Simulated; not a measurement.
# BeH3: a trial structure relaxed

Where does BeH3 go from the start given, Cu3Au (L1_2) type (Pm-3m, No. 221)?

Program: an electronic-structure code. Level of theory: DFT PBE, scalar-relativistic, plane waves, PAW. These are calculated values, not measurements.

**1. The system as given**

The structure is cubic, space group Pm-3m (No. 221). Conventional cell: a = 2.932 Å, b = 2.932 Å, c = 2.932 Å, α = 90.00°, β = 90.00°, γ = 90.00°. Around Be (site symmetry m-3m) lie 12 H at 2.07 Å. Around H (site symmetry 4/mmm) lie 4 Be at 2.07 Å and 8 H at 2.07 Å.

Coordinates:

```cif
data_structure
_symmetry_space_group_name_H-M 'P 1'
_symmetry_Int_Tables_number 1
_cell_length_a 2.9321
_cell_length_b 2.9321
_cell_length_c 2.9321
_cell_angle_alpha 90.000
_cell_angle_beta 90.000
_cell_angle_gamma 90.000
_cell_volume 25.21
loop_
_atom_site_label
_atom_site_type_symbol
_atom_site_fract_x
_atom_site_fract_y
_atom_site_fract_z
_atom_site_occupancy
Be1 Be 0.00000 0.00000 0.00000 1
H1 H 0.00000 0.50000 0.50000 1
H2 H 0.50000 0.00000 0.50000 1
H3 H 0.50000 0.50000 0.00000 1
```

**2. A first look at the start**

input.yaml reads:

```yaml
crystal:
  lattice:
    - [2.9320737356, 0.0, 0.0]
    - [0.0, 2.9320737356, 0.0]
    - [0.0, 0.0, 2.9320737356]
  atoms:
    - { symbol: Be, position: [0.0, 0.0, 0.0] }
    - { symbol: H, position: [0.0, 0.5, 0.5] }
    - { symbol: H, position: [0.5, 0.0, 0.5] }
    - { symbol: H, position: [0.5, 0.5, 0.0] }
basis:
  ecutwfc: 420
kpoints:
  mp_grid: { grid: [6, 6, 6] }
hamiltonian:
  xc: pbe
scf:
  occupations: { method: gaussian, width: 0.1 }
  lower_state_search: "off"
output:
  forces: true
  stress: true
  eigenvalues: true
```

Run with:

```bash
dft run input.yaml --threads 1 --pin off --max-ram 2560MiB --backend cpu --events-out ev --progress --plain --runs-dir out
```

The program printed, cut to the lines that bear on the results:

```text
[...]
SCF converged after 6 iterations
Free energy (F): -136.850206 eV
[...]
E sigma→0 (E₀):  -136.846657 eV
Entropy (-TS):   -0.007098 eV (-1.775 meV/atom)
Fermi energy:    2.216418 eV
[...]
--- Forces (eV/Å), atoms counted from 1 ---
  atom   1  Be    -0.00000000    -0.00000000     0.00000000
  atom   2  H      0.00000000    -0.00000000    -0.00000000
  atom   3  H      0.00000000    -0.00000000    -0.00000000
  atom   4  H      0.00000000    -0.00000000     0.00000000
[...]
--- Stress (GPa, compression-positive) ---
      -23.143210       0.000000       0.000000
        0.000000     -23.143210       0.000000
        0.000000       0.000000     -23.143210
  P = ⅓ Tr σ = -23.1432 GPa (-231.432 kbar)
--- Band table (eV; the first three rows and the last of 20) ---
  k-point 0: bands = ["-8.2349", "4.5920", "4.5920", "7.7895", "7.7895", "7.7895", "11.4576"]
[...]
```

Run time: 1.1 s. Hardware: 1 thread of Intel Xeon Platinum 8259CL at 2.50GHz (Skylake/Cascade Lake), shared host; peak memory 0.3 GiB.

Read-out: pressure -23.1 GPa, largest force 0.00 eV/Å, gap on this mesh none (metal). With stress or forces this large, a rough relaxation on a coarse mesh goes ahead of the careful one.

**3. Rough relaxation on the coarse mesh**

input.yaml: that of step 2 with these lines changed.

```diff
@@ -23 +23,6 @@
   eigenvalues: true
+relax:
+  adjacent_minimum: "off"
+  f_tol: 0.04
+  max_steps: 70
+  cell: { stress_tol: 0.4 }
```

Run with:

```bash
dft run input.yaml --threads 1 --pin off --max-ram 2560MiB --backend cpu --events-out ev --progress --plain --runs-dir out
```

The program printed:

```text
Warning: RAYON_NUM_THREADS=1 ignored (pool sized by the plan → 1); use --threads N
Engine: dft, x86_64-unknown-linux-gnu
Pseudopotentials: kind: paw
Pseudopotential: Be, paw, valence charge 2, recommended cutoff 420 eV (normal), Be.paw
Pseudopotential: H, paw, valence charge 1, recommended cutoff 420 eV (normal), H.paw
Functional definition: PBE
  parameter kappa = 0.804
  parameter beta = 0.06672455060314922
  exchange = pbe_x(kappa = kappa, mu = beta*pi^2/3)
  correlation = pbe_c(beta = beta)
Crystal: 4 atoms, lattice volume = 25.207 Å³
Basis set: ecut = 420 eV, 485 PW (Γ), exchange–correlation on 40×40×40 points (8 copies of the dense FFT grid, shifted against one another)
Bands: 7, of which v1, the nominal top of the filled ones, is band 3 counted from 1 (2 counted from 0)
Symmetry: 48 space group operations
Space group: Pm-3m (ITA 221), of the structure as read, at distance tolerance 2.9e-5 Å
k-points: 20 of 216
Non-local potential: Be, projectors of the file, l = 0: 2, l = 1: 2, l = 2: 1
Non-local potential: H, projectors of the file, l = 0: 2, l = 1: 1
PAW form: soft (Blöchl's): semilocal exchange-correlation on the pseudo side does not see the compensation charge
PAW one-centre angular grid: Be, 110 points (default); XC on 64 Gauss nodes
PAW one-centre angular grid: H, 110 points (default); XC on 64 Gauss nodes
Initial density: superposition of atomic densities (neutral atoms: chi_scale 0, normalization atom), corrected by the library's trained network
Initial wavefunctions: pseudopotential atomic-orbital guess
Functional: x = pbe(κ = 0.804, μ = 0.2195149727645171), c = pbe(β = 0.06672455060314922)
SCF iter   1: F=—  HF=-136.857748 eV  |F-HF|=—  |Δ(HF+E_count)|=         —  Δρ=8.94e-3  dr2=2.45e-2  ethr=1.77e-3  ⟨swp⟩=5.2  Hψ=1105  notcnv=0
preconditioner: auto → none  [insulator: Δε(μ)=0.467 eV  Ē_g=10.418 eV  σ=0.100 eV  W_gap=0.84  n_scr=0 (ndim 8)  ℏωp=16.5 eV  f_vac=0.000  D(μ)=1.43/eV (n_scr^D=18)  ε∞_Penn≈3.5]
SCF iter   2: F=—  HF=-136.851154 eV  |F-HF|=—  |Δ(HF+E_count)|=   6.59e-3  Δρ=3.78e-3  dr2=3.93e-3  ethr=4.90e-4  ⟨swp⟩=1.0  Hψ=300  notcnv=0
SCF iter   3: F=—  HF=-136.850072 eV  |F-HF|=—  |Δ(HF+E_count)|=   1.08e-3  Δρ=3.77e-4  dr2=1.77e-5  ethr=7.85e-5  ⟨swp⟩=1.6  Hψ=153  notcnv=0
SCF iter   4: F=—  HF=-136.850206 eV  |F-HF|=—  |Δ(HF+E_count)|=   1.34e-4  Δρ=2.76e-5  dr2=2.10e-7  ethr=3.55e-7  ⟨swp⟩=2.0  Hψ=179  notcnv=0
iter 5 did not close the SCF: its close was put off for the readings that it lacked (scf_convergence_deferred on its scf_iter line)
SCF iter   5: F=-136.850206 eV  HF=-136.850206 eV  |F-HF|=4.31e-11  |Δ(HF+E_count)|=   5.33e-8  Δρ=1.89e-6  dr2=7.24e-10  ethr=4.21e-9  ⟨swp⟩=1.6  Hψ=147  notcnv=0
SCF iter   6: F=-136.850206 eV  HF=-136.850206 eV  |F-HF|=1.19e-12  |Δ(HF+E_count)|=  9.38e-11  Δρ=6.84e-8  dr2=7.61e-13  ethr=1.45e-11  ⟨swp⟩=2.5  Hψ=493  notcnv=0
SCF 1 converged in 6 iterations: F = -136.850206 eV  dr2 = 7.61e-13
relax step   1: F+E_penalty+E_count = -136.85020563 eV  Δ(F+E_penalty+E_count) = +0.000e0 eV  max|allowed force component| = 4.304e-31 eV/Å  Δτ_max = 0.0000 Å  P = -23.143 GPa  Ω = 25.207 Å³  (6 SCF iters, dr2 threshold 1.00e-7 eV, accepted)
Crystal: 4 atoms, lattice volume = 21.697 Å³
Basis set: ecut = 420 eV, 437 PW (Γ), exchange–correlation on 40×40×40 points (8 copies of the dense FFT grid, shifted against one another)
Initial density: handed on by an earlier stage of this run
Initial wavefunctions: those handed on with the density
iter 1 solved again at ethr=7.75e-5 eV; its pass at ethr=3.10e-3 eV (dr2=3.87e-3 eV) is discarded
SCF iter   1: F=—  HF=-137.318165 eV  |F-HF|=—  |Δ(HF+E_count)|=         —  Δρ=5.71e-3  dr2=3.93e-3  ethr=7.75e-5  ⟨swp⟩=1.0  Hψ=1290  notcnv=0
preconditioner: auto → none  [insulator: Δε(μ)=0.589 eV  Ē_g=11.594 eV  σ=0.100 eV  W_gap=0.82  n_scr=0 (ndim 8)  ℏωp=17.8 eV  f_vac=0.000  D(μ)=1.40/eV (n_scr^D=18)  ε∞_Penn≈3.4]
SCF iter   2: F=—  HF=-137.317626 eV  |F-HF|=—  |Δ(HF+E_count)|=   5.40e-4  Δρ=3.20e-3  dr2=1.16e-3  ethr=7.75e-5  ⟨swp⟩=1.0  Hψ=140  notcnv=0
SCF iter   3: F=—  HF=-137.317528 eV  |F-HF|=—  |Δ(HF+E_count)|=   9.75e-5  Δρ=1.70e-4  dr2=3.85e-6  ethr=2.33e-5  ⟨swp⟩=1.0  Hψ=140  notcnv=0
SCF iter   4: F=—  HF=-137.317486 eV  |F-HF|=—  |Δ(HF+E_count)|=   4.23e-5  Δρ=1.82e-5  dr2=1.18e-8  ethr=7.70e-8  ⟨swp⟩=1.9  Hψ=184  notcnv=0
iter 5 did not close the SCF: its close was put off for the readings that it lacked (scf_convergence_deferred on its scf_iter line)
SCF iter   5: F=-137.317486 eV  HF=-137.317486 eV  |F-HF|=1.52e-10  |Δ(HF+E_count)|=   3.15e-8  Δρ=1.45e-6  dr2=2.62e-10  ethr=2.36e-10  ⟨swp⟩=2.0  Hψ=190  notcnv=0
SCF iter   6: F=-137.317486 eV  HF=-137.317486 eV  |F-HF|=2.56e-13  |Δ(HF+E_count)|=  1.65e-10  Δρ=6.07e-8  dr2=4.35e-13  ethr=5.23e-12  ⟨swp⟩=1.0  Hψ=390  notcnv=0
SCF 2 converged in 6 iterations: F = -137.317486 eV  dr2 = 4.35e-13
relax step   2: F+E_penalty+E_count = -137.31748588 eV  Δ(F+E_penalty+E_count) = -4.673e-1 eV  max|allowed force component| = 1.161e-31 eV/Å  Δτ_max = 0.0000 Å  P = -18.303 GPa  Ω = 21.697 Å³  energy of the carried Pulay correction = +5.406e-3 eV  (6 SCF iters, dr2 threshold 4.00e-7 eV, accepted)
Crystal: 4 atoms, lattice volume = 18.530 Å³
Basis set: ecut = 420 eV, 365 PW (Γ), exchange–correlation on 40×40×40 points (8 copies of the dense FFT grid, shifted against one another)
iter 1 solved again at ethr=9.54e-5 eV; its pass at ethr=3.10e-3 eV (dr2=4.77e-3 eV) is discarded
SCF iter   1: F=—  HF=-137.600381 eV  |F-HF|=—  |Δ(HF+E_count)|=         —  Δρ=7.11e-3  dr2=4.83e-3  ethr=9.54e-5  ⟨swp⟩=1.0  Hψ=1300  notcnv=0
preconditioner: auto → none  [insulator: Δε(μ)=0.860 eV  Ē_g=13.052 eV  σ=0.100 eV  W_gap=0.66  n_scr=0 (ndim 8)  ℏωp=19.3 eV  f_vac=0.000  D(μ)=1.24/eV (n_scr^D=18)  ε∞_Penn≈3.2]
SCF iter   2: F=—  HF=-137.599557 eV  |F-HF|=—  |Δ(HF+E_count)|=   8.24e-4  Δρ=3.94e-3  dr2=1.41e-3  ethr=9.54e-5  ⟨swp⟩=1.0  Hψ=140  notcnv=0
SCF iter   3: F=—  HF=-137.599401 eV  |F-HF|=—  |Δ(HF+E_count)|=   1.57e-4  Δρ=1.87e-4  dr2=3.60e-6  ethr=2.81e-5  ⟨swp⟩=1.0  Hψ=140  notcnv=0
SCF iter   4: F=—  HF=-137.599347 eV  |F-HF|=—  |Δ(HF+E_count)|=   5.36e-5  Δρ=2.03e-5  dr2=1.18e-8  ethr=7.20e-8  ⟨swp⟩=2.0  Hψ=189  notcnv=0
iter 5 did not close the SCF: its close was put off for the readings that it lacked (scf_convergence_deferred on its scf_iter line)
SCF iter   5: F=-137.599347 eV  HF=-137.599347 eV  |F-HF|=1.63e-10  |Δ(HF+E_count)|=   2.82e-8  Δρ=1.65e-6  dr2=2.53e-10  ethr=2.37e-10  ⟨swp⟩=2.0  Hψ=190  notcnv=0
SCF iter   6: F=-137.599347 eV  HF=-137.599347 eV  |F-HF|=5.68e-13  |Δ(HF+E_count)|=  1.88e-10  Δρ=7.97e-8  dr2=5.44e-13  ethr=5.06e-12  ⟨swp⟩=1.0  Hψ=390  notcnv=0
SCF 3 converged in 6 iterations: F = -137.599347 eV  dr2 = 5.44e-13
relax step   3: F+E_penalty+E_count = -137.59934706 eV  Δ(F+E_penalty+E_count) = -2.819e-1 eV  max|allowed force component| = 7.129e-31 eV/Å  Δτ_max = 0.0000 Å  P = -8.387 GPa  Ω = 18.530 Å³  energy of the carried Pulay correction = +1.103e-2 eV  (6 SCF iters, dr2 threshold 4.00e-7 eV, accepted)
Crystal: 4 atoms, lattice volume = 16.501 Å³
Basis set: ecut = 420 eV, 341 PW (Γ), exchange–correlation on 40×40×40 points (8 copies of the dense FFT grid, shifted against one another)
iter 1 solved again at ethr=5.85e-5 eV; its pass at ethr=3.10e-3 eV (dr2=2.92e-3 eV) is discarded
SCF iter   1: F=—  HF=-137.641834 eV  |F-HF|=—  |Δ(HF+E_count)|=         —  Δρ=6.12e-3  dr2=2.97e-3  ethr=5.85e-5  ⟨swp⟩=1.0  Hψ=1271  notcnv=0
preconditioner: auto → none  [insulator: Δε(μ)=1.090 eV  Ē_g=14.223 eV  σ=0.100 eV  W_gap=0.53  n_scr=0 (ndim 8)  ℏωp=20.4 eV  f_vac=0.000  D(μ)=0.98/eV (n_scr^D=6)  ε∞_Penn≈3.1]
SCF iter   2: F=—  HF=-137.641344 eV  |F-HF|=—  |Δ(HF+E_count)|=   4.89e-4  Δρ=3.11e-3  dr2=7.59e-4  ethr=5.85e-5  ⟨swp⟩=1.0  Hψ=140  notcnv=0
SCF iter   3: F=—  HF=-137.641237 eV  |F-HF|=—  |Δ(HF+E_count)|=   1.07e-4  Δρ=5.54e-5  dr2=3.24e-7  ethr=1.52e-5  ⟨swp⟩=1.0  Hψ=140  notcnv=0
SCF iter   4: F=—  HF=-137.641224 eV  |F-HF|=—  |Δ(HF+E_count)|=   1.34e-5  Δρ=1.52e-5  dr2=1.02e-8  ethr=6.48e-9  ⟨swp⟩=5.0  Hψ=672  notcnv=0
SCF iter   5: F=-137.641224 eV  HF=-137.641224 eV  |F-HF|=3.62e-10  |Δ(HF+E_count)|=   2.05e-8  Δρ=1.67e-6  dr2=1.82e-10  ethr=2.03e-10  ⟨swp⟩=1.0  Hψ=390  notcnv=0
SCF 4 converged in 5 iterations: F = -137.641224 eV  dr2 = 1.82e-10
relax step   4: F+E_penalty+E_count = -137.64122401 eV  Δ(F+E_penalty+E_count) = -4.188e-2 eV  max|allowed force component| = 1.012e-31 eV/Å  Δτ_max = 0.0000 Å  P = +3.394 GPa  Ω = 16.501 Å³  energy of the carried Pulay correction = +1.509e-2 eV  (5 SCF iters, dr2 threshold 4.00e-7 eV, accepted)
Crystal: 4 atoms, lattice volume = 16.975 Å³
iter 1 solved again at ethr=4.11e-6 eV; its pass at ethr=3.10e-3 eV (dr2=2.06e-4 eV) is discarded
SCF iter   1: F=—  HF=-137.645345 eV  |F-HF|=—  |Δ(HF+E_count)|=         —  Δρ=1.58e-3  dr2=2.07e-4  ethr=4.11e-6  ⟨swp⟩=1.0  Hψ=1174  notcnv=0
preconditioner: auto → none  [insulator: Δε(μ)=1.041 eV  Ē_g=13.936 eV  σ=0.100 eV  W_gap=0.56  n_scr=0 (ndim 8)  ℏωp=20.2 eV  f_vac=0.000  D(μ)=1.06/eV (n_scr^D=6)  ε∞_Penn≈3.1]
SCF iter   2: F=—  HF=-137.645302 eV  |F-HF|=—  |Δ(HF+E_count)|=   4.27e-5  Δρ=7.97e-4  dr2=5.30e-5  ethr=4.11e-6  ⟨swp⟩=1.0  Hψ=140  notcnv=0
SCF iter   3: F=-137.645297 eV  HF=-137.645297 eV  |F-HF|=4.90e-9  |Δ(HF+E_count)|=   5.50e-6  Δρ=9.62e-6  dr2=3.61e-9  ethr=8.00e-9  ⟨swp⟩=4.0  Hψ=716  notcnv=0
SCF 5 converged in 3 iterations: F = -137.645297 eV  dr2 = 3.61e-9
relax step   5: F+E_penalty+E_count = -137.64529675 eV  Δ(F+E_penalty+E_count) = -4.073e-3 eV  max|allowed force component| = 1.114e-31 eV/Å  Δτ_max = 0.0000 Å  P = +0.084 GPa  Ω = 16.975 Å³  energy of the carried Pulay correction = +1.410e-2 eV  (3 SCF iters, dr2 threshold 4.00e-7 eV, accepted)
Basis set: ecut = 420 eV, 341 PW (Γ), exchange–correlation on 36×36×36 points (8 copies of the dense FFT grid, shifted against one another)
Initial wavefunctions: pseudopotential atomic-orbital guess (no wavefunctions were taken with the density)
iter 1 solved again at ethr=1.65e-7 eV; its pass at ethr=3.10e-3 eV (dr2=8.26e-6 eV) is discarded
SCF iter   1: F=—  HF=-137.641239 eV  |F-HF|=—  |Δ(HF+E_count)|=         —  Δρ=7.68e-4  dr2=8.91e-6  ethr=1.65e-7  ⟨swp⟩=2.4  Hψ=1428  notcnv=0
preconditioner: auto → none  [insulator: Δε(μ)=1.039 eV  Ē_g=13.937 eV  σ=0.100 eV  W_gap=0.56  n_scr=0 (ndim 8)  ℏωp=20.2 eV  f_vac=0.000  D(μ)=1.05/eV (n_scr^D=6)  ε∞_Penn≈3.1]
SCF iter   2: F=—  HF=-137.641297 eV  |F-HF|=—  |Δ(HF+E_count)|=   5.79e-5  Δρ=3.86e-4  dr2=2.09e-6  ethr=1.65e-7  ⟨swp⟩=1.9  Hψ=189  notcnv=0
SCF iter   3: F=—  HF=-137.641316 eV  |F-HF|=—  |Δ(HF+E_count)|=   1.88e-5  Δρ=1.86e-5  dr2=6.30e-9  ethr=4.18e-8  ⟨swp⟩=2.0  Hψ=190  notcnv=0
SCF iter   4: F=-137.641316 eV  HF=-137.641316 eV  |F-HF|=2.40e-10  |Δ(HF+E_count)|=   4.59e-8  Δρ=1.86e-6  dr2=2.19e-10  ethr=5.12e-11  ⟨swp⟩=3.9  Hψ=331  notcnv=0
SCF 6 converged in 4 iterations: F = -137.641316 eV  dr2 = 2.19e-10
relax step   6: F+E_penalty+E_count = -137.64131600 eV  Δ(F+E_penalty+E_count) = +3.981e-3 eV  max|allowed force component| = 1.176e-31 eV/Å  Δτ_max = 0.0000 Å  P = -0.287 GPa  Ω = 16.975 Å³  stress off target by 2.87e-1 GPa  SCF on the basis re-selected at this cell (its energy is not comparable with the rows above)  (4 SCF iters)
basis re-selected at this cell: Δ(F+E_penalty+E_count) = +3.981e-3 eV, ΔP = -0.371 GPa vs the last step (what re-selecting the basis moved, of the pressure what is left beyond the Pulay correction that the steps carried, after the strain that the cell walked since its last selection, with what the two solves' SCF thresholds leave and, on support functions, any second-order correction that the steps lacked; it is no measure of the basis error at this ecutwfc). The dense FFT grid was sized anew with the basis: this SCF ran on 18×18×18 points, the steps before it on 20×20×20, so part of this shift can come from that change (see relax.cell in the input reference). This SCF's stress stands 2.87e-1 GPa from its target on what of the cell is left free (relax.cell.stress_tol is 4.00e-1 GPa) and its largest allowed force component is 1.18e-31 eV/Å (relax.f_tol is 4.00e-2 eV/Å): within both
SCF converged after 4 iterations
Free energy (F): -137.641316 eV
Harris-Foulkes:  -137.641316 eV  (|F-HF|=2.40e-10)
Internal energy: -137.636047 eV  (E = F + TS)
E sigma→0 (E₀):  -137.638682 eV
Entropy (-TS):   -0.005269 eV (-1.317 meV/atom)
Fermi energy:    5.230335 eV
--- Per-component energies (eV) ---
  E_band       = -1.300046
  E_kinetic    = 60.675339
  E_local      = -16.438435  (includes V_loc(G=0)·N_el)
  E_nonlocal   = 7.722793
  E_hartree    = 2.688053
  E_xc         = -46.680190
  E_vxc        = -55.831649  (∫ρ·V_xc dr)
  E_paw        = -60.586292  (= ΣΔE_a)
  E_vpaw       = -2.800682  (= ΣTr[D̂ρ^β])
  E_aug_tail   = -0.003490  (compensation charges beyond the density's cutoff)
  E_ewald      = -85.013827
  E_smearing   = -0.005269  (= −TS)
  E_closure    = -0.000000  (closes the sum)
  Σ components = -137.641316   (vs F -137.641316, Δ=0.00e0)
--- Forces (eV/Å), atoms counted from 1 ---
  atom   1  Be     0.00000000    -0.00000000     0.00000000
  atom   2  H     -0.00000000    -0.00000000    -0.00000000
  atom   3  H      0.00000000    -0.00000000     0.00000000
  atom   4  H     -0.00000000     0.00000000     0.00000000
  max |Σ_I F_I| component: 1.21e-31 eV/Å
--- Stress (GPa, compression-positive) ---
       -0.287092      -0.000000       0.000000
       -0.000000      -0.287092       0.000000
        0.000000       0.000000      -0.287092
  P = ⅓ Tr σ = -0.2871 GPa (-2.871 kbar)
--- Band table (eV; the first three rows and the last of 20) ---
  k-point 0: bands = ["-8.5544", "8.7048", "8.7048", "12.1079", "12.1079", "12.1079", "18.8483"]
  k-point 1: bands = ["-8.0172", "4.9155", "9.1306", "12.6284", "12.6284", "15.1139", "19.6166"]
  k-point 2: bands = ["-6.4463", "0.4200", "10.1864", "14.0245", "14.0245", "17.3079", "20.0514"]
  k-point 19: bands = ["4.1187", "4.1187", "4.1187", "6.6287", "6.6287", "6.6287", "12.8188"]
--- Relaxed structure (5 steps of the walk, 5 accepted, 1 SCFs on fresh bases) ---
  F+E_penalty+E_count = -137.64131600 eV   max|allowed force component| = 1.176e-31 eV/Å   (the final SCF, on the basis selected at the relaxed cell)
  cell:  # Å, volume = 16.9754 Å³
    - [2.570043160269072, 2.2388935603501617e-33, 1.861732279574328e-33]
    - [1.2117309233436361e-33, 2.570043160269072, 1.2839532962581572e-34]
    - [8.34569642567802e-34, 1.2839532962581572e-34, 2.570043160269072]
  atoms:
    - { symbol: Be, position: [-6.927705171772097e-36, 5.067488042334392e-36, 5.559269582307552e-37] }
    - { symbol: H, position: [8.809304107236462e-36, 0.5, 0.5] }
    - { symbol: H, position: [0.5, -1.5181082320883357e-36, 0.5] }
    - { symbol: H, position: [0.5, 0.5, -2.993452852044741e-37] }
```

Wall time 5.4 s (1 thread of Intel Xeon Platinum 8259CL at 2.50GHz (Skylake/Cascade Lake), shared host); peak memory 0.33 GiB.

Step by step:

| step | energy from step 1 (eV/cell) | largest force component (eV/Å) | pressure (GPa) | volume (Å³) |
| --- | --- | --- | --- | --- |
| 1 | 0.0000 | 0.0000 | -23.14 | 25.21 |
| 2 | -0.4673 | 0.0000 | -18.30 | 21.70 |
| 3 | -0.7491 | 0.0000 | -8.39 | 18.53 |
| 4 | -0.7910 | 0.0000 | 3.39 | 16.50 |
| 5 | -0.7951 | 0.0000 | 0.08 | 16.98 |
| 6 | -0.7911 | 0.0000 | -0.29 | 16.98 |

Step 1 is the start. Step 6 repeats the geometry before it on a plane-wave basis chosen anew for that cell, so its energy need not be comparable with the rows above.

|  | before | after | change |
| --- | --- | --- | --- |
| a (Å) | 2.932 | 2.570 | -12.3 % |
| b (Å) | 2.932 | 2.570 | -12.3 % |
| c (Å) | 2.932 | 2.570 | -12.3 % |
| volume (Å³/atom) | 6.30 | 4.24 | -32.7 % |
| shortest distance (Å) | 2.073 | 1.817 | -12.3 % |
| space group (0.01 Å) | Pm-3m | Pm-3m | same |

The run keeps the 48 symmetry operations of the start, so it could not have lowered the symmetry.

(Continued in part 2 of 3.)
